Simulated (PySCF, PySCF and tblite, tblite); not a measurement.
# C₂H₁₁NSi₃: a scan of pyramidal angle, part 2 of 3

PySCF and tblite. Atoms count from 0. Earlier steps stand in the parts before.

## (7) Shieldings, coordinate held at 1.8: PBE0/pcSseg-1

What the job is given:

```
{"job": {"kind": "nmr", "xc": "PBE0", "basis": "pcSseg-1", "every": 1, "pop": false}, "charge": 0, "multiplicity": 1}
C     -2.613090     0.227182    -0.075312
N     -1.244632    -0.186316    -0.018923
C     -0.281157     0.729639     0.564265
Si     1.284905    -0.380462     0.342562
Si     2.945573     0.630205    -0.907687
Si    -0.489842    -1.664303    -0.466684
H     -3.009713     0.428982     0.928383
H     -3.209424    -0.558843    -0.534134
H     -2.721617     1.142860    -0.670573
H     -0.543797     0.970500     1.601663
H     -0.266807     1.679720     0.014293
H      1.771358    -0.744587     1.693754
H      2.498442     0.992448    -2.255884
H      4.071669    -0.293317    -1.073852
H      3.506632     1.855814    -0.328428
H     -0.643136    -1.953976    -1.904115
H     -1.048546    -2.835354     0.235088
```

The program printed:

```text
coarse grid: 14928 points
cycle   1  E = -1005.3932888689  dE =  3.876e-01  |g| = 3.709e-01  |ddm| = 3.673e+00
cycle   2  E = -1005.3507979456  dE =  4.249e-02  |g| = 5.598e-01  |ddm| = 1.092e+00
cycle   3  E = -1005.4279699551  dE = -7.717e-02  |g| = 6.658e-02  |ddm| = 7.484e-01
cycle   4  E = -1005.4287284455  dE = -7.585e-04  |g| = 2.511e-02  |ddm| = 6.792e-02
cycle   5  E = -1005.4288632174  dE = -1.348e-04  |g| = 6.302e-03  |ddm| = 2.317e-02
cycle   6  E = -1005.4288718018  dE = -8.584e-06  |g| = 1.327e-03  |ddm| = 7.070e-03
final grid: 128280 points
cycle   7  E = -1005.4603558453  dE = -1.908e-05  |g| = 6.966e-03  |ddm| = 2.088e-02
cycle   8  E = -1005.4603440978  dE =  1.175e-05  |g| = 9.586e-03  |ddm| = 1.791e-02
cycle   9  E = -1005.4603679101  dE = -2.381e-05  |g| = 1.120e-03  |ddm| = 1.136e-02
cycle  10  E = -1005.4603681588  dE = -2.487e-07  |g| = 2.577e-04  |ddm| = 1.137e-03
cycle  11  E = -1005.4603681716  dE = -1.275e-08  |g| = 5.348e-05  |ddm| = 2.398e-04
cycle  12  E = -1005.4603681722  dE = -6.489e-10  |g| = 1.966e-05  |ddm| = 7.128e-05
converged SCF energy = -1005.4603681722

GIAO shielding tensors (ppm)
atom      isotropic    diamagn.    paramagn.     s11        s22        s33       span
  0 C      142.875     242.182     -99.306    119.459    121.664    187.503     68.044
  1 N      244.110     331.632     -87.522    180.830    242.468    309.032    128.202
  2 C      141.968     251.035    -109.067    116.844    122.831    186.227     69.383
  3 Si     429.056     882.005    -452.949    393.691    418.765    474.713     81.022
  4 Si     464.039     879.787    -415.748    446.209    462.208    483.699     37.490
  5 Si     375.355     881.703    -506.348    317.439    343.494    465.131    147.692
  6 H       29.079      28.380       0.699     24.650     26.801     35.784     11.134
  7 H       29.217      28.582       0.635     24.698     27.009     35.943     11.245
  8 H       29.104      28.849       0.255     24.598     26.983     35.731     11.133
  9 H       28.591      32.467      -3.875     25.269     26.580     33.925      8.655
 10 H       28.870      33.294      -4.424     25.309     27.384     33.916      8.607
 11 H       27.161      30.042      -2.882     23.522     25.770     32.190      8.668
 12 H       28.048      29.003      -0.955     24.548     26.278     33.317      8.769
 13 H       28.237      28.174       0.063     24.800     25.796     34.116      9.316
 14 H       28.028      28.514      -0.486     24.693     25.652     33.739      9.047
 15 H       26.105      30.248      -4.143     23.259     23.695     31.361      8.102
 16 H       25.988      29.890      -3.903     22.588     23.852     31.524      8.936
```

It took 36 s on 1 thread of Intel Xeon Platinum 8259CL at 2.50GHz, shared host; peak memory 0.82 GiB.

In short: HOMO -6.22 eV, LUMO -0.65 eV; dipole 0.65 D.

## (8) Shieldings, coordinate held at -0.9: PBE0/pcSseg-1

What the job is given:

```
{"job": {"kind": "nmr", "xc": "PBE0", "basis": "pcSseg-1", "every": 1, "pop": false}, "charge": 0, "multiplicity": 1}
C     -2.616185     0.227875    -0.077173
N     -1.254453    -0.200454     0.011955
C     -0.284783     0.727426     0.564482
Si     1.280657    -0.383112     0.342594
Si     2.944611     0.627514    -0.904341
Si    -0.493954    -1.665188    -0.466745
H     -3.032275     0.439828     0.915987
H     -3.211672    -0.553568    -0.544287
H     -2.703120     1.141304    -0.679633
H     -0.536749     0.989307     1.598964
H     -0.275938     1.665524    -0.005998
H      1.767381    -0.746846     1.693249
H      2.507055     0.984506    -2.257368
H      4.072305    -0.294936    -1.062004
H      3.502439     1.854312    -0.324859
H     -0.638954    -1.952082    -1.905678
H     -1.052598    -2.838335     0.228399
```

The program printed:

```text
coarse grid: 14928 points
cycle   1  E = -1005.3933147831  dE =  3.903e-01  |g| = 3.708e-01  |ddm| = 3.674e+00
cycle   2  E = -1005.3509811281  dE =  4.233e-02  |g| = 5.591e-01  |ddm| = 1.091e+00
cycle   3  E = -1005.4279723815  dE = -7.699e-02  |g| = 6.649e-02  |ddm| = 7.470e-01
cycle   4  E = -1005.4287295749  dE = -7.572e-04  |g| = 2.507e-02  |ddm| = 6.796e-02
cycle   5  E = -1005.4288639131  dE = -1.343e-04  |g| = 6.273e-03  |ddm| = 2.311e-02
cycle   6  E = -1005.4288724121  dE = -8.499e-06  |g| = 1.332e-03  |ddm| = 7.075e-03
final grid: 128280 points
cycle   7  E = -1005.4603239532  dE = -1.910e-05  |g| = 6.949e-03  |ddm| = 2.089e-02
cycle   8  E = -1005.4603124191  dE =  1.153e-05  |g| = 9.526e-03  |ddm| = 1.781e-02
cycle   9  E = -1005.4603359667  dE = -2.355e-05  |g| = 1.115e-03  |ddm| = 1.129e-02
cycle  10  E = -1005.4603362141  dE = -2.474e-07  |g| = 2.577e-04  |ddm| = 1.143e-03
cycle  11  E = -1005.4603362268  dE = -1.271e-08  |g| = 5.354e-05  |ddm| = 2.387e-04
cycle  12  E = -1005.4603362275  dE = -6.480e-10  |g| = 1.966e-05  |ddm| = 7.154e-05
converged SCF energy = -1005.4603362275

GIAO shielding tensors (ppm)
atom      isotropic    diamagn.    paramagn.     s11        s22        s33       span
  0 C      142.973     242.139     -99.166    119.198    122.116    187.606     68.408
  1 N      244.345     331.683     -87.339    181.042    242.915    309.077    128.035
  2 C      141.966     251.068    -109.102    116.943    122.667    186.286     69.343
  3 Si     429.326     882.011    -452.685    393.190    419.905    474.883     81.693
  4 Si     464.219     879.784    -415.565    446.441    462.489    483.726     37.285
  5 Si     375.587     881.704    -506.117    317.415    343.565    465.781    148.365
  6 H       29.053      28.334       0.719     24.564     26.735     35.859     11.295
  7 H       29.224      28.573       0.651     24.703     27.012     35.956     11.253
  8 H       29.143      28.877       0.266     24.690     27.063     35.676     10.986
  9 H       28.558      32.441      -3.882     25.165     26.537     33.972      8.807
 10 H       28.907      33.337      -4.429     25.365     27.477     33.880      8.515
 11 H       27.159      30.049      -2.890     23.516     25.766     32.196      8.680
 12 H       28.057      28.993      -0.936     24.563     26.277     33.331      8.768
 13 H       28.251      28.181       0.070     24.812     25.810     34.132      9.320
 14 H       28.037      28.516      -0.479     24.704     25.660     33.749      9.045
 15 H       26.103      30.247      -4.144     23.317     23.681     31.310      7.993
 16 H       26.008      29.896      -3.888     22.559     23.871     31.596      9.037
```

Run time: 35 s. Hardware: 1 thread of Intel Xeon Platinum 8259CL at 2.50GHz, shared host; peak memory 0.82 GiB.

In short: HOMO -6.22 eV, LUMO -0.65 eV; dipole 0.65 D.

## (9) Shieldings, coordinate held at 1: PBE0/pcSseg-1

What the job is given:

```
{"job": {"kind": "nmr", "xc": "PBE0", "basis": "pcSseg-1", "every": 1, "pop": false}, "charge": 0, "multiplicity": 1}
C     -2.613210     0.225608    -0.072247
N     -1.246262    -0.190318    -0.007776
C     -0.281082     0.729094     0.566457
Si     1.284588    -0.380372     0.343137
Si     2.944637     0.629153    -0.909268
Si    -0.489647    -1.663180    -0.467592
H     -3.014740     0.429592     0.928703
H     -3.208547    -0.559854    -0.533036
H     -2.719071     1.141085    -0.668279
H     -0.540885     0.974199     1.603105
H     -0.268963     1.676064     0.011351
H      1.772975    -0.742486     1.693647
H      2.502540     0.991522    -2.259237
H      4.069895    -0.295588    -1.072407
H      3.508408     1.852783    -0.329039
H     -0.639524    -1.951502    -1.905756
H     -1.048696    -2.835232     0.230581
```

The program printed:

```text
coarse grid: 14928 points
cycle   1  E = -1005.3932659154  dE =  3.902e-01  |g| = 3.710e-01  |ddm| = 3.673e+00
cycle   2  E = -1005.3508424608  dE =  4.242e-02  |g| = 5.596e-01  |ddm| = 1.091e+00
cycle   3  E = -1005.4279574070  dE = -7.711e-02  |g| = 6.660e-02  |ddm| = 7.479e-01
cycle   4  E = -1005.4287169078  dE = -7.595e-04  |g| = 2.511e-02  |ddm| = 6.801e-02
cycle   5  E = -1005.4288516374  dE = -1.347e-04  |g| = 6.286e-03  |ddm| = 2.315e-02
cycle   6  E = -1005.4288601769  dE = -8.539e-06  |g| = 1.327e-03  |ddm| = 7.077e-03
final grid: 128280 points
cycle   7  E = -1005.4603315391  dE = -1.912e-05  |g| = 6.962e-03  |ddm| = 2.087e-02
cycle   8  E = -1005.4603198610  dE =  1.168e-05  |g| = 9.568e-03  |ddm| = 1.789e-02
cycle   9  E = -1005.4603435916  dE = -2.373e-05  |g| = 1.119e-03  |ddm| = 1.134e-02
cycle  10  E = -1005.4603438402  dE = -2.486e-07  |g| = 2.575e-04  |ddm| = 1.139e-03
cycle  11  E = -1005.4603438529  dE = -1.272e-08  |g| = 5.347e-05  |ddm| = 2.393e-04
cycle  12  E = -1005.4603438536  dE = -6.505e-10  |g| = 1.965e-05  |ddm| = 7.130e-05
converged SCF energy = -1005.4603438536

GIAO shielding tensors (ppm)
atom      isotropic    diamagn.    paramagn.     s11        s22        s33       span
  0 C      142.965     242.138     -99.172    119.486    121.809    187.602     68.116
  1 N      244.280     331.643     -87.363    180.954    242.698    309.187    128.233
  2 C      142.065     251.026    -108.961    117.037    122.887    186.272     69.235
  3 Si     429.120     882.002    -452.882    393.602    419.192    474.567     80.966
  4 Si     464.158     879.777    -415.619    446.223    462.482    483.770     37.547
  5 Si     375.508     881.707    -506.199    317.595    343.446    465.485    147.890
  6 H       29.078      28.369       0.708     24.627     26.790     35.816     11.188
  7 H       29.223      28.577       0.646     24.700     27.014     35.956     11.257
  8 H       29.121      28.852       0.269     24.632     27.005     35.725     11.094
  9 H       28.590      32.461      -3.871     25.245     26.573     33.952      8.707
 10 H       28.884      33.298      -4.414     25.328     27.411     33.912      8.585
 11 H       27.162      30.043      -2.881     23.520     25.772     32.194      8.674
 12 H       28.051      28.987      -0.936     24.554     26.271     33.328      8.774
 13 H       28.245      28.173       0.072     24.807     25.807     34.120      9.313
 14 H       28.034      28.510      -0.476     24.697     25.656     33.750      9.053
 15 H       26.105      30.246      -4.141     23.281     23.687     31.348      8.067
 16 H       25.999      29.902      -3.902     22.583     23.866     31.550      8.967
```

It took 37 s on 1 thread of Intel Xeon Platinum 8259CL at 2.50GHz, shared host; peak memory 0.82 GiB.

This run: HOMO -6.22 eV, LUMO -0.65 eV; dipole 0.65 D.

## (10) Shieldings, coordinate held at -1.3: PBE0/pcSseg-1

What the job is given:

```
{"job": {"kind": "nmr", "xc": "PBE0", "basis": "pcSseg-1", "every": 1, "pop": false}, "charge": 0, "multiplicity": 1}
C     -2.617010     0.228167    -0.075721
N     -1.255990    -0.202483     0.019114
C     -0.284816     0.727177     0.566413
Si     1.280957    -0.382561     0.342989
Si     2.944187     0.627187    -0.905086
Si    -0.493975    -1.665960    -0.462664
H     -3.036598     0.442166     0.915878
H     -3.212913    -0.552896    -0.543022
H     -2.701129     1.140678    -0.680156
H     -0.535438     0.992035     1.600305
H     -0.275739     1.663599    -0.006563
H      1.769145    -0.746149     1.692614
H      2.507649     0.987942    -2.256552
H      4.073625    -0.293236    -1.063812
H      3.501492     1.853420    -0.324999
H     -0.636053    -1.948325    -1.903650
H     -1.054974    -2.839779     0.230833
```

The program printed:

```text
coarse grid: 14928 points
cycle   1  E = -1005.3932817934  dE =  3.893e-01  |g| = 3.708e-01  |ddm| = 3.673e+00
cycle   2  E = -1005.3508970040  dE =  4.238e-02  |g| = 5.593e-01  |ddm| = 1.092e+00
cycle   3  E = -1005.4279512421  dE = -7.705e-02  |g| = 6.650e-02  |ddm| = 7.474e-01
cycle   4  E = -1005.4287084110  dE = -7.572e-04  |g| = 2.509e-02  |ddm| = 6.799e-02
cycle   5  E = -1005.4288430149  dE = -1.346e-04  |g| = 6.277e-03  |ddm| = 2.314e-02
cycle   6  E = -1005.4288515224  dE = -8.507e-06  |g| = 1.332e-03  |ddm| = 7.076e-03
final grid: 128280 points
cycle   7  E = -1005.4603008530  dE = -1.906e-05  |g| = 6.944e-03  |ddm| = 2.086e-02
cycle   8  E = -1005.4602893604  dE =  1.149e-05  |g| = 9.512e-03  |ddm| = 1.780e-02
cycle   9  E = -1005.4603128514  dE = -2.349e-05  |g| = 1.115e-03  |ddm| = 1.128e-02
cycle  10  E = -1005.4603130987  dE = -2.474e-07  |g| = 2.578e-04  |ddm| = 1.145e-03
cycle  11  E = -1005.4603131114  dE = -1.271e-08  |g| = 5.356e-05  |ddm| = 2.386e-04
cycle  12  E = -1005.4603131121  dE = -6.548e-10  |g| = 1.966e-05  |ddm| = 7.165e-05
converged SCF energy = -1005.4603131121

GIAO shielding tensors (ppm)
atom      isotropic    diamagn.    paramagn.     s11        s22        s33       span
  0 C      142.966     242.110     -99.143    119.108    122.175    187.616     68.508
  1 N      244.387     331.684     -87.296    181.074    243.169    308.919    127.846
  2 C      141.958     251.067    -109.109    116.845    122.681    186.349     69.504
  3 Si     429.534     882.014    -452.480    393.112    420.401    475.088     81.976
  4 Si     464.313     879.786    -415.473    446.598    462.271    484.069     37.472
  5 Si     375.512     881.694    -506.182    317.106    343.846    465.585    148.479
  6 H       29.041      28.314       0.727     24.544     26.716     35.861     11.317
  7 H       29.223      28.569       0.653     24.708     27.009     35.951     11.243
  8 H       29.146      28.876       0.270     24.701     27.070     35.668     10.967
  9 H       28.550      32.433      -3.883     25.136     26.528     33.988      8.852
 10 H       28.914      33.343      -4.429     25.362     27.511     33.869      8.507
 11 H       27.168      30.055      -2.887     23.519     25.774     32.211      8.692
 12 H       28.071      29.003      -0.933     24.574     26.284     33.354      8.779
 13 H       28.252      28.175       0.077     24.810     25.806     34.138      9.328
 14 H       28.045      28.523      -0.477     24.709     25.669     33.757      9.048
 15 H       26.090      30.237      -4.147     23.315     23.668     31.287      7.972
 16 H       25.998      29.874      -3.876     22.538     23.864     31.593      9.055
```

Wall time 36 s (1 thread of Intel Xeon Platinum 8259CL at 2.50GHz, shared host); peak memory 0.82 GiB.

In short: HOMO -6.22 eV, LUMO -0.66 eV; dipole 0.64 D.

[end of part 2 of 3]
